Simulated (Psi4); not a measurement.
**CBrCl2F (SMILES FC(Cl)(Cl)Br) at B3LYP/cc-pVDZ**

Aim: the energy change on altering one bond length of CBrCl2F at B3LYP/cc-pVDZ, from 2 runs. 

The results are computed with Psi4 1.11.

2 further runs of the same task are left out: 2 set aside as unsound or not needed.

## (1) The structure to begin with

CBrCl2F: 5 atoms, total charge 0, spin state singlet. As SMILES, `FC(Cl)(Cl)Br`. The coordinates come from a PBE0-D4/def2-TZVP relaxation.

Bond lengths: F1–C2 1.332 Å, C2–Cl3 1.756 Å, C2–Cl4 1.756 Å, C2–Br5 1.940 Å. Angles: F1–C2–Cl3 108.7°, F1–C2–Cl4 108.7°, F1–C2–Br5 108.1°, Cl3–C2–Cl4 110.6°, Cl3–C2–Br5 110.4°, Cl4–C2–Br5 110.4°.

## (2) A single-point energy at B3LYP/cc-pVDZ

The input, job.json:

```json
{
  "schema_name": "qcschema_input",
  "schema_version": 1,
  "molecule": {
    "schema_name": "qcschema_molecule",
    "schema_version": 2,
    "symbols": ["F", "C", "Cl", "Cl", "Br"],
    "geometry": [-0.27476618, 0.12472192, 2.63068774, -0.01360603, -0.08579357, 0.13624925, 2.37274012, -2.30282026, -0.49869872, -2.90507597, -1.07865567, -1.15462266, 0.91462744, 3.20346373, -1.19166129],
    "molecular_charge": 0,
    "molecular_multiplicity": 1,
    "fix_symmetry": "c1",
    "fix_com": true,
    "fix_orientation": true
  },
  "driver": "energy",
  "model": {
    "method": "b3lyp",
    "basis": "cc-pVDZ"
  },
  "keywords": {
    "reference": "rks",
    "puream": true,
    "e_convergence": 1e-09,
    "d_convergence": 1e-08,
    "scf_type": "pk",
    "dft_radial_points": 99,
    "dft_spherical_points": 590
  }
}
```

Run with:

```console
$ psi4 --qcschema job.json -n 1 --memory 1600MB
```

stdout:

```text
[...]
  Running in c1 symmetry.
[...]
  Nuclear repulsion =  527.145335332901141
[...]
  Multiplicity = 1
[...]
  Nalpha       = 42
  Nbeta        = 42
[...]
    Number of basis functions: 91
[...]
   @RKS iter   1: -3632.35372477411283   -1.15352e+00   7.35405e-03 DIIS/ADIIS
[...]
   @RKS iter  11: -3632.51570424380952   -8.18545e-12   6.93761e-09 DIIS
[...]
    Orbital Energies [Eh]
    ---------------------
    Doubly Occupied:
       1A   -482.903038     2A   -101.574781     3A   -101.574771
       4A    -62.555425     5A    -56.372581     6A    -56.368688
       7A    -56.368642     8A    -24.757372     9A    -10.436402
      10A     -9.494944    11A     -9.494883    12A     -8.736675
      13A     -7.258059    14A     -7.258050    15A     -7.247101
      16A     -7.247092    17A     -7.247004    18A     -7.246995
      19A     -6.568027    20A     -6.553462    21A     -6.553339
      22A     -2.678110    23A     -2.674011    24A     -2.673920
      25A     -2.662316    26A     -2.662315    27A     -1.292035
      28A     -0.938925    29A     -0.863203    30A     -0.815450
      31A     -0.665998    32A     -0.556242    33A     -0.546238
      34A     -0.540019    35A     -0.428176    36A     -0.421461
[...]
  @RKS Final Energy: -3632.51570424380952
   => Energetics <=
    Nuclear Repulsion Energy =            527.1453353329011406
    One-Electron Energy =               -6093.7494462085396663
    Two-Electron Energy =                2065.8870085818748521
    DFT Exchange-Correlation Energy =    -131.7986019500461339
    Empirical Dispersion Energy =           0.0000000000000000
    VV10 Nonlocal Energy =                  0.0000000000000000
    Total Energy =                      -3632.5157042438095232
[...]
 Multipole Moments:
 ------------------------------------------------------------------------------------
     Multipole            Electronic (a.u.)      Nuclear  (a.u.)        Total (a.u.)
 ------------------------------------------------------------------------------------
 L = 1.  Multiply by 2.5417464519 to convert [e a0] to [Debye]
 Dipole X            :        -20.3895748           20.4077192            0.0181444
 Dipole Y            :        -55.2323874           55.2438756            0.0114882
 Dipole Z            :         45.1958122          -45.3209235           -0.1251113
 Magnitude           :                                                    0.1269410
[...]
```

The result, in JSON:

```text
{
 "driver": "energy",
 "model": {
  "method": "b3lyp",
  "basis": "cc-pVDZ"
 },
 "success": true,
 "return_result": -3632.5157042438095,
 "properties": {
  "calcinfo_nbasis": 91,
  "calcinfo_nmo": 91,
  "calcinfo_nalpha": 42,
  "calcinfo_nbeta": 42,
  "calcinfo_natom": 5,
  "nuclear_repulsion_energy": 527.1453353329011,
  "return_energy": -3632.5157042438095,
  "scf_one_electron_energy": -6093.74944620854,
  "scf_two_electron_energy": 2065.887008581875,
  "scf_xc_energy": -131.79860195004613,
  "scf_dipole_moment": [0.018144392553356425, 0.011488182342390019, -0.12511128144301153],
  "scf_total_energy": -3632.5157042438095,
  "scf_iterations": 11
 }
}
```

Wall time 22 s (1 thread of AMD EPYC 9R45 (Zen 5), shared host); peak memory 1.2 GiB.

## (3) The distorted shape

The input, job.inp:

```
memory 1600 mb

molecule system {
  0 1
  F     -1.01733595    -2.50662533     3.69299161
  C     -0.75617580    -2.71714082     1.19855313
  Cl     1.63017035    -4.93416751     0.56360515
  Cl    -3.64764574    -3.71000292    -0.09231879
  Br     0.91462744     3.20346373    -1.19166129
  units bohr
  symmetry c1
}

set {
  basis                cc-pVDZ
  puream               true
  e_convergence        1e-09
  d_convergence        1e-08
  scf_type             pk
  dft_radial_points    99
  dft_spherical_points 590
}

energy_value, wavefunction = energy('b3lyp', return_wfn=True)
oeprop(wavefunction, 'WIBERG_LOWDIN_INDICES', 'QUADRUPOLE', 'DIPOLE')
```

Run with:

```console
$ psi4 job.inp job.out -n 1
```

job.out:

```text
[...]
  Running in c1 symmetry.
[...]
  Nuclear repulsion =  414.951965466621914
[...]
  Multiplicity = 1
[...]
  Nalpha       = 42
  Nbeta        = 42
[...]
    Number of basis functions: 91
[...]
   @RKS iter   1: -3632.02382224428220   -1.24632e+00   8.59950e-03 DIIS/ADIIS
[...]
   @RKS iter  15: -3632.41332112287091   -1.77351e-11   7.85484e-09 DIIS
[...]
    Orbital Energies [Eh]
    ---------------------
    Doubly Occupied:
       1A   -482.857533     2A   -101.618455     3A   -101.618449
       4A    -62.507700     5A    -56.325347     6A    -56.321190
       7A    -56.321189     8A    -24.803719     9A    -10.459558
      10A     -9.537103    11A     -9.537037    12A     -8.685054
      13A     -7.300204    14A     -7.300198    15A     -7.290025
      16A     -7.290019    17A     -7.288730    18A     -7.288724
      19A     -6.516285    20A     -6.501779    21A     -6.501779
      22A     -2.625832    23A     -2.622064    24A     -2.622063
      25A     -2.610621    26A     -2.610621    27A     -1.326190
      28A     -0.958814    29A     -0.895231    30A     -0.718597
      31A     -0.701587    32A     -0.580953    33A     -0.574008
      34A     -0.552221    35A     -0.456286    36A     -0.426360
[...]
  @RKS Final Energy: -3632.41332112287091
   => Energetics <=
    Nuclear Repulsion Energy =            414.9519654666219139
    One-Electron Energy =               -5869.5710209134931574
    Two-Electron Energy =                1953.8537895996514635
    DFT Exchange-Correlation Energy =    -131.6480552756509610
    Empirical Dispersion Energy =           0.0000000000000000
    VV10 Nonlocal Energy =                  0.0000000000000000
    Total Energy =                      -3632.4133211228709115
[...]
 Multipole Moments:
 ------------------------------------------------------------------------------------
     Multipole            Electronic (a.u.)      Nuclear  (a.u.)        Total (a.u.)
 ------------------------------------------------------------------------------------
 L = 1.  Multiply by 2.5417464519 to convert [e a0] to [Debye]
 Dipole X            :          3.0467041           -3.4755205           -0.4288164
 Dipole Y            :         11.4809341          -13.1201051           -1.6391710
 Dipole Z            :         -3.0820272            3.4719985            0.3899713
 Magnitude           :                                                    1.7386325
 L = 2.  Multiply by 1.3450342976 to convert [e a0^2] to [Debye ang]
 Quadrupole XX       :       -348.4593668          310.4962329          -37.9631339
 Quadrupole XY       :       -217.8478390          217.6701933           -0.1776457
[...]
```

Wall time 17 s (1 thread of AMD EPYC 9R45 (Zen 5), shared host); peak memory 1.1 GiB.

## (4) Results

At B3LYP/cc-pVDZ:

```
                                                          quantity           value
                                         first shape: total energy  -3632.51570 Eh
                                        first shape: dipole moment          0.32 D
                                          first shape: HOMO energy        -8.24 eV
                                          first shape: LUMO energy        -1.70 eV
                                        first shape: HOMO–LUMO gap         6.54 eV
                                     distorted shape: total energy  -3632.41332 Eh
                                    distorted shape: dipole moment          4.42 D
                                      distorted shape: HOMO energy        -7.18 eV
                                      distorted shape: LUMO energy        -5.87 eV
                                    distorted shape: HOMO–LUMO gap         1.31 eV
energy change with the C2–Br5 bond stretched from 1.940 to 3.493 Å        2.786 eV
```

One bond (distorted shape) is far stretched, which a spin-restricted single reference describes badly; a broken-symmetry solution may lie lower. With the C2–Br5 bond stretched from 1.940 to 3.493 Å the energy rises by 2.79 eV (64 kcal/mol). The first shape isn't relaxed at this level, so the change isn't measured from a minimum. A restricted reference can't describe the breaking bond well at this length.
